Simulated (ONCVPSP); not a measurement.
# Bromine: generating and testing an ONCV potential

Aim: build the potential from the settings below, then test how well it stands in for the atom: other configurations, scattering, ghost states and the plane-wave cutoff that it needs.

Program: ONCVPSP 4.0.1.1 (patched build). Reference atom: LDA (Perdew-Wang 92), scalar-relativistic, spherical and spin-unpolarised. All values are calculated.

15 further runs of the same task are left out: 9 that didn't finish, 6 set aside as unsound or not needed.

**1. The design**

The settings as typed:

| Property | Result |
| --- | --- |
| element | bromine (Br, Z = 35) |
| type | optimised norm-conserving Vanderbilt (ONCV) |
| frozen core | [Ne] |
| valence charge | 25 |
| reference configuration | 3s2 3p6 3d10 4s1 4p6 |
| partial waves | 3s+4s: rc 1.10 bohr, ncon 5, nbas 9, qcut 9.8 1/bohr, 2 projectors; 3p+4p: rc 1.00 bohr, ncon 4, nbas 8, qcut 13.9 1/bohr, 2 projectors; 3d: rc 1.00 bohr, ncon 3, nbas 7, qcut 15.1 1/bohr, local |
| local potential | the d channel |
| core correction | Teter function, fcfact 3.5, rcfact 1.3 |

The nodes and maxima of the atom's own shells, from an earlier all-electron run, set the scale for the radii.

All-electron outer shells of the reference configuration (LDA (PZ), scalar-relativistic, ld1.x):

```csv
shell,level (eV),outermost node (bohr),outermost maximum (bohr)
2s,-1732.10,0.06,0.16
2p,-1529.40,–,0.13
3s,-238.76,0.23,0.48
3p,-174.76,0.21,0.48
3d,-68.53,–,0.43
4s,-21.12,0.67,1.41
4p,-8.60,0.70,1.64
```

**2. The generation run**

Contents of Br.dat:

```
# ATOM AND REFERENCE CONFIGURATION
# atsym  z   nc   nv     iexc    psfile
  Br 35.00    3    5  -001012      upf
#
#   n    l    f
    1    0    2.00
    2    0    2.00
    2    1    6.00
    3    0    2.00
    3    1    6.00
    3    2   10.00
    4    0    1.00
    4    1    6.00
#
# PSEUDOPOTENTIAL AND OPTIMIZATION
# lmax
    2
#
#   l,   rc,      ep,       ncon, nbas, qcut
    0    1.10    0.00    5    9    9.80
    1    1.00    0.00    4    8   13.90
    2    1.00    0.00    3    7   15.10
#
# LOCAL POTENTIAL
# lloc, lpopt,  rc(5),   dvloc0
    2    5    1.00    0.00
#
# VANDERBILT-KLEINMAN-BYLANDER PROJECTORs
# l, nproj, debl
    0    2    3.20
    1    2    2.00
    2    0    3.70
#
# MODEL CORE CHARGE
# icmod, fcfact, rcfact
    3    3.50    1.30
#
# LOG DERIVATIVE ANALYSIS
# epsh1, epsh2, depsh
  -10.00    5.00    0.04
#
# OUTPUT GRID
# rlmax, drl
    6.00    0.01
#
# TEST CONFIGURATIONS
# ncnf
    4
# nvcnf
#   n    l    f
    5
    3    0    2.00
    3    1    6.00
    3    2   10.00
    4    0    2.00
    4    1    5.00
#
    5
    3    0    2.00
    3    1    6.00
    3    2   10.00
    4    0    2.00
    4    1    4.00
#
    5
    3    0    2.00
    3    1    6.00
    3    2   10.00
    4    0    2.00
    4    1    3.00
#
    5
    3    0    2.00
    3    1    5.00
    3    2   10.00
    4    0    2.00
    4    1    5.00
#
```

On the command line:

```sh
oncvpsp.x < Br.dat > Br.out
```

What the program wrote to Br.out (without the consistency checks and plot data):

```text
ONCVPSP  (Optimized Norm-Conservinng Vanderbilt PSeudopotential)
scalar-relativistic version 4.0.1.1, modified

#   n    l    f        energy (Ha)
    1    0    2.00    -4.8867394E+02
    2    0    2.00    -6.3653124E+01
    2    1    6.00    -5.6203889E+01
    3    0    2.00    -8.7739846E+00
    3    1    6.00    -6.4221946E+00
    3    2   10.00    -2.5181139E+00
    4    0    1.00    -7.7602654E-01
    4    1    6.00    -3.1578862E-01

Reference configufation results
  iterations    25
  all-electron total energy (Ha)   -2.60265909D+03

Begin loop to  construct optimized pseudo wave functions
and semi-local pseudopoentials for all angular momenta

Calculating optimized projector #   1

 for l=   0

    Fraction of norm inside rc  0.985345
    Optimizing pswf for qcut=   9.82 a_B^-1,  ecut=  48.19 Ha
    Residual kinetic energy error=  1.10D-04 Ha

    Energy error per electron        Cutoff
         Ha          eV             Ha
         0.01000     0.27211       21.33
         0.00100     0.02721       26.75
         0.00010     0.00272       49.79
         0.00001     0.00027      181.66

Calculating optimized projector #   2

 for l=   0

    Fraction of norm inside rc  0.153095
    Optimizing pswf for qcut=   9.82 a_B^-1,  ecut=  48.19 Ha
    Residual kinetic energy error=  3.14D-04 Ha

    Energy error per electron        Cutoff
         Ha          eV             Ha
         0.01000     0.27211       18.80
         0.00100     0.02721       38.95
         0.00010     0.00272       85.04
         0.00001     0.00027      223.62

Calculating optimized projector #   1

 for l=   1

    Fraction of norm inside rc  0.955552
    Optimizing pswf for qcut=  13.90 a_B^-1,  ecut=  96.64 Ha
    Residual kinetic energy error=  1.96D-06 Ha

    Energy error per electron        Cutoff
         Ha          eV             Ha
         0.01000     0.27211       58.79
         0.00100     0.02721       71.75
         0.00010     0.00272       81.86
         0.00001     0.00027       90.37

Calculating optimized projector #   2

 for l=   1

    Fraction of norm inside rc  0.055758
    Optimizing pswf for qcut=  13.90 a_B^-1,  ecut=  96.64 Ha
    Residual kinetic energy error=  5.53D-07 Ha

    Energy error per electron        Cutoff
         Ha          eV             Ha
         0.01000     0.27211       46.73
         0.00100     0.02721       62.40
         0.00010     0.00272       75.44
         0.00001     0.00027       85.89

Calculating optimized projector #   1

 for l=   2

    Fraction of norm inside rc  0.910355
    Optimizing pswf for qcut=  15.12 a_B^-1,  ecut= 114.26 Ha
    Residual kinetic energy error=  1.83D-05 Ha

    Energy error per electron        Cutoff
         Ha          eV             Ha
         0.01000     0.27211       84.97
         0.00100     0.02721       97.03
         0.00010     0.00272      106.58
         0.00001     0.00027      180.55

Construct Vanderbilt / Kleinmman-Bylander projectors

B matrix Hermiticity error, ll=   0
   1   2    2.1367E-03

  Orthonormal projector coefficients  1.9868E+01 -1.9374E+01

B matrix Hermiticity error, ll=   1
   1   2    1.2030E-03

  Orthonormal projector coefficients  1.0168E+01 -5.1063E+00

Model core correction analysis
  based on d2Exc/dn_idn_j

d2excae - all-electron derivatives

   -4.852518D-02   -4.627644D-02   -4.012165D-02   -4.578333D-03
   -2.666620D-03
   -4.627651D-02   -4.543518D-02   -3.953988D-02   -5.087528D-03
   -3.012198D-03
   -4.012183D-02   -3.953999D-02   -3.994334D-02   -6.623612D-03
   -3.932179D-03
   -4.578320D-03   -5.087481D-03   -6.623445D-03   -2.797879D-02
   -2.300850D-02
   -2.666635D-03   -3.012204D-03   -3.932145D-03   -2.300884D-02
   -2.229609D-02

d2excps - pseudofunction derivatives with no core correction

   -6.225112D-02   -5.033370D-02   -4.244533D-02   -6.720441D-03
   -3.435641D-03
   -5.033453D-02   -4.825528D-02   -4.416014D-02   -5.626706D-03
   -3.361739D-03
   -4.244558D-02   -4.416019D-02   -4.289393D-02   -6.414677D-03
   -4.011490D-03
   -6.720962D-03   -5.626677D-03   -6.414508D-03   -2.823623D-02
   -2.307676D-02
   -3.435754D-03   -3.361756D-03   -4.011458D-03   -2.307710D-02
   -2.232691D-02

rms 2nd derivative error    3.480496E-03

rmatch, rhocmatch    0.2781  163.9864

Teter function model core charge with specified parameters

d2excps - pseudofunction derivatives with core correction

   -4.963871D-02   -4.553857D-02   -4.052705D-02   -5.209111D-03
   -3.014706D-03
   -4.553859D-02   -4.572874D-02   -4.293155D-02   -5.080084D-03
   -3.148214D-03
   -4.052704D-02   -4.293156D-02   -4.220343D-02   -6.206529D-03
   -3.911618D-03
   -5.209109D-03   -5.080035D-03   -6.206357D-03   -2.805385D-02
   -2.302835D-02
   -3.014727D-03   -3.148222D-03   -3.911584D-03   -2.302869D-02
   -2.230868D-02

rms 2nd derivative error    1.136458E-03

Pseudoatom total energy -405.982230

Diagnostic tests using Vanderbilt-Kleinman-Bylander pseudopotentials
  1 or more projectors used as specified by nproj input data

   l    rcore       rmatch      e in        delta e   norm test  slope test

   0   1.1007880   1.1342103  -8.7739846   0.0000628   0.9978932   0.9978382
   0   1.1007880   1.1342103  -0.7760265   0.0000116   1.0000888   1.0000684

   1   1.0003132   1.0306849  -6.4221946   0.0000171   1.0005840   1.0005821
   1   1.0003132   1.0306849  -0.3157886   0.0000457   1.0001279   1.0000665

   2   1.0003132   1.0306849  -2.5181139  -0.0000403   0.9999681   1.0000021

 Testing for bound ghosts
   n   l    E NL Schr. Eq   E Basis Diag.   E Cutoff

       0                      -11.125166    290.27  WARNING - GHOST(-)
   1   0       -8.773922       -8.773918    290.27
   2   0       -0.776015       -0.731647    290.27

   2   1       -6.422178       -6.422216    304.38
   3   1       -0.315743       -0.120932    304.38

 Testing for highly-localized positive-energy ghosts
       l    <radius>/rc     E Basis Diag.   E Cutoff

Test configuration 0

   n   l     f        eae           eps        diff
   1   0  2.0000 -488.67393870
   2   0  2.0000  -63.65312393
   2   1  6.0000  -56.20388850
   3   0  2.0000   -8.77398462   -8.77392182    6.28D-05
   3   1  6.0000   -6.42219464   -6.42217757    1.71D-05
   3   2 10.0000   -2.51811388   -2.51815423   -4.03D-05
   4   0  1.0000   -0.77602654   -0.77601496    1.16D-05
   4   1  6.0000   -0.31578862   -0.31574293    4.57D-05

    Total energies and differences
      AE_ref= -2.60265909D+03  AE_tst= -2.60265909D+03  dif=  0.00D+00
      PS_ref= -4.05982230D+02  PS_tst= -4.05982230D+02  dif=  2.84D-13
      PSP excitation error= -2.84D-13

Test configuration 1

   n   l     f        eae           eps        diff
   1   0  2.0000 -488.61623129
   2   0  2.0000  -63.59622155
   2   1  6.0000  -56.14741622
   3   0  2.0000   -8.71669569   -8.71208771    4.61D-03
   3   1  6.0000   -6.36523848   -6.36283362    2.40D-03
   3   2 10.0000   -2.46213337   -2.46101198    1.12D-03
   4   0  2.0000   -0.74674844   -0.74647831    2.70D-04
   4   1  5.0000   -0.29408599   -0.29402094    6.51D-05

    Total energies and differences
      AE_ref= -2.60265909D+03  AE_tst= -2.60311556D+03  dif= -4.56D-01
      PS_ref= -4.05982230D+02  PS_tst= -4.06438640D+02  dif= -4.56D-01
      PSP excitation error= -6.15D-05

Test configuration 2

   n   l     f        eae           eps        diff
   1   0  2.0000 -489.03448699
   2   0  2.0000  -64.01094848
   2   1  6.0000  -56.56263978
   3   0  2.0000   -9.12914438   -9.12529359    3.85D-03
   3   1  6.0000   -6.77757650   -6.77559387    1.98D-03
   3   2 10.0000   -2.87380295   -2.87289901    9.04D-04
   4   0  2.0000   -1.12422470   -1.12394013    2.85D-04
   4   1  4.0000   -0.64797327   -0.64785720    1.16D-04

    Total energies and differences
      AE_ref= -2.60265909D+03  AE_tst= -2.60264869D+03  dif=  1.04D-02
      PS_ref= -4.05982230D+02  PS_tst= -4.05971770D+02  dif=  1.05D-02
      PSP excitation error= -5.35D-05

Test configuration 3

   n   l     f        eae           eps        diff
   1   0  2.0000 -489.52047698
   2   0  2.0000  -64.49022595
   2   1  6.0000  -57.04283281
   3   0  2.0000   -9.60387381   -9.60185656    2.02D-03
   3   1  6.0000   -7.25207254   -7.25113269    9.40D-04
   3   2 10.0000   -3.34706733   -3.34671155    3.56D-04
   4   0  2.0000   -1.54601324   -1.54580075    2.12D-04
   4   1  3.0000   -1.04476420   -1.04463715    1.27D-04

    Total energies and differences
      AE_ref= -2.60265909D+03  AE_tst= -2.60180562D+03  dif=  8.53D-01
      PS_ref= -4.05982230D+02  PS_tst= -4.05128687D+02  dif=  8.54D-01
      PSP excitation error= -7.31D-05

Test configuration 4

   n   l     f        eae           eps        diff
   1   0  2.0000 -489.82277169
   2   0  2.0000  -64.65886312
   2   1  6.0000  -57.22839352
   3   0  2.0000   -9.62835203   -9.68328074   -5.49D-02
   3   1  5.0000   -7.26978348   -7.30168478   -3.19D-02
   3   2 10.0000   -3.34988894   -3.35866188   -8.77D-03
   4   0  2.0000   -1.22465582   -1.22702159   -2.37D-03
   4   1  5.0000   -0.71560627   -0.71642158   -8.15D-04

    Total energies and differences
      AE_ref= -2.60265909D+03  AE_tst= -2.59630982D+03  dif=  6.35D+00
      PS_ref= -4.05982230D+02  PS_tst= -3.99615515D+02  dif=  6.37D+00
      PSP excitation error= -1.74D-02
```

It took 4.4 s on 1 thread of Neoverse-N1, shared host.

Partial waves on a coarse radial grid (AE all-electron, PS pseudo):

| r (bohr) | 3s AE | 3s PS |
| --- | --- | --- |
| 0.055 | 0.0020 | 0.2651 |
| 0.110 | -0.7617 | 0.5182 |
| 0.165 | -0.6830 | 0.7486 |
| 0.220 | -0.1323 | 0.9476 |
| 0.275 | 0.4919 | 1.1089 |
| 0.330 | 0.9936 | 1.2285 |
| 0.385 | 1.3172 | 1.3043 |
| 0.440 | 1.4762 | 1.3369 |
| 0.495 | 1.5086 | 1.3294 |
| 0.550 | 1.4550 | 1.2873 |
| 0.605 | 1.3492 | 1.2174 |
| 0.660 | 1.2161 | 1.1263 |
| 0.715 | 1.0733 | 1.0204 |
| 0.770 | 0.9319 | 0.9060 |
| 0.825 | 0.7990 | 0.7892 |
| 0.880 | 0.6779 | 0.6759 |
| 0.935 | 0.5704 | 0.5710 |
| 0.990 | 0.4767 | 0.4777 |
| 1.045 | 0.3960 | 0.3969 |
| 1.100 | 0.3275 | 0.3281 |
| 1.155 | 0.2696 | 0.2702 |
| 1.210 | 0.2212 | 0.2217 |
| 1.265 | 0.1809 | 0.1812 |
| 1.320 | 0.1476 | 0.1479 |
| 1.375 | 0.1200 | 0.1203 |
| 1.430 | 0.0975 | 0.0977 |

Densities times 4π (e/bohr³); a dash where the program caps the true core:

| r (bohr) | pseudo valence | true core | model core |
| --- | --- | --- | --- |
| 0.055 | 55.36 | – | 533.1 |
| 0.165 | 96.75 | – | 292.9 |
| 0.275 | 162.3 | 175.9 | 81.63 |
| 0.385 | 190.3 | 15.23 | 8.992 |
| 0.495 | 151.4 | 1.218 | 0.1323 |
| 0.605 | 87.7 | 0.09502 | 0.01199 |
| 0.715 | 41.93 | 0.007429 | 6.961e-05 |
| 0.825 | 19.46 | 0.0005856 | 0.0003825 |
| 0.935 | 10.04 | 4.606e-05 | 2.704e-05 |
| 1.045 | 6.02 | 3.748e-06 | 1.249e-05 |
| 1.155 | 4.131 | 3.483e-07 | 0 |
| 1.265 | 3.144 | 0 | 0 |
| 1.375 | 2.543 | 0 | 0 |

**3. The configuration tests of the same run**

Energies count from the reference configuration 3s2 3p6 3d10 4s1 4p6; the error is all-electron less pseudo.

| valence configuration | charge | ΔE all-electron (eV) | error AE − PS (meV) |
| --- | --- | --- | --- |
| 3s2 3p6 3d10 4s2 4p5 | 0 | -12.421 | -1.7 |
| 3s2 3p6 3d10 4s2 4p4 | +1 | 0.283 | -1.5 |
| 3s2 3p6 3d10 4s2 4p3 | +2 | 23.224 | -2.0 |
| 3s2 3p5 3d10 4s2 4p5 | +1 | 172.774 | -473 |

**4. Logarithmic derivatives**

Taken from the files of the generation run. The phase is arctan(r·R′/R) of the radial function R, unwrapped, with energies in Ha. A pole is an energy at which the radial function vanishes at the test radius. The pseudo phase is shifted by a multiple of π to meet the all-electron one at the reference energy. Levels narrower than the energy grid can be missing from the poles. The last column is the largest difference on the grid between −0.5 and +0.5 Ha.

| channel | radius (bohr) | reference (Ha) | poles AE | poles PS | window around the reference with phases within 0.05 rad (Ha) | largest difference near zero (rad) |
| --- | --- | --- | --- | --- | --- | --- |
| s | 1.11 | -0.78 | -8.42 | -8.40 | above -9.1 | 0.009 |
| p | 1.01 | -0.32 | -5.58 | -5.58 | the whole range | 0.000 |
| d | 1.01 | -2.52 | -1.56 | -1.44 | -3.2 to -0.8 | 0.105 |

Phases (rad) along the scan:

| E (Ha) | d AE | d PS | p AE | p PS |
| --- | --- | --- | --- | --- |
| -9.96 | 1.258 | 1.280 | 1.109 | 1.108 |
| -9.16 | 1.235 | 1.261 | 1.001 | 0.999 |
| -8.36 | 1.207 | 1.238 | 0.758 | 0.756 |
| -7.56 | 1.170 | 1.206 | -0.017 | -0.020 |
| -6.76 | 1.118 | 1.164 | -1.114 | -1.114 |
| -5.96 | 1.041 | 1.099 | -1.485 | -1.485 |
| -5.16 | 0.907 | 0.987 | -1.638 | -1.638 |
| -4.36 | 0.616 | 0.736 | -1.730 | -1.730 |
| -3.56 | -0.160 | -0.031 | -1.802 | -1.802 |
| -2.76 | -1.089 | -1.085 | -1.869 | -1.870 |
| -1.96 | -1.470 | -1.459 | -1.942 | -1.942 |
| -1.16 | -1.649 | -1.614 | -2.029 | -2.029 |
| -0.36 | -1.770 | -1.705 | -2.144 | -2.144 |
| 0.44 | -1.878 | -1.773 | -2.309 | -2.309 |
| 1.24 | -1.997 | -1.833 | -2.559 | -2.561 |
| 2.04 | -2.152 | -1.894 | -2.932 | -2.939 |
| 2.84 | -2.385 | -1.961 | -3.386 | -3.403 |
| 3.64 | -2.756 | -2.042 | -3.779 | -3.801 |
| 4.44 | -3.269 | -2.148 | -4.045 | -4.070 |

**5. Plane-wave cutoff and ghosts**

Read off the output, the cutoffs (Ha) at which the residual kinetic energy of the hardest occupied pseudo-wave falls to 1 and 0.1 mHa per electron: 97 Ha and 107 Ha.

The program's own ghost test: GHOST(-) flagged for s at -302.7 eV; no localised positive-energy state flagged.

Cutoff (Ha) at which the first wave of each channel reaches a given error (Ha per electron):

| error | s | p | d |
| --- | --- | --- | --- |
| 1.0e-02 | 21.3 | 58.8 | 85.0 |
| 3.2e-03 | 23.9 | 65.6 | 91.4 |
| 1.0e-03 | 26.7 | 71.7 | 97.0 |
| 3.2e-04 | 38.7 | 77.2 | 101.9 |
| 1.0e-04 | 49.8 | 81.9 | 106.6 |
| 3.2e-05 | 154.4 | 86.4 | 111.2 |
| 1.0e-05 | 181.7 | 90.4 | 180.5 |

**6. What came out**

```
                                                quantity                               value
  cutoffs for 1 and 0.1 mHa per electron, occupied waves                    97 Ha and 107 Ha
                                            bound ghosts                     s at -302.73 eV
                                          GHOST(+) flags                  none at low energy
                            largest test error (AE − PS)  -473 meV, for 3s2 3p5 3d10 4s2 4p5
largest phase difference near zero energy, channels read                           0.105 rad
 rms error of d²Exc/dn², without and with the model core                   3.48 and 1.14 mHa
```

A bound ghost (s) makes it unfit for use: electrons can fall into a state that the atom doesn't have. By total energies transferability is fair for so large an energy: the largest error is 473 meV on 172.8 eV, for 3s2 3p5 3d10 4s2 4p5. That test lies far up in energy; among those under 40 eV, nearer to bonding, the largest error is 2.0 meV. It counts as very hard, with 97 Ha needed at the looser tolerance. At the looser tolerance the 3d wave is the slowest; 3p needs 72 Ha. Of the channels read, d scatters worst near zero energy, by up to 0.10 rad.
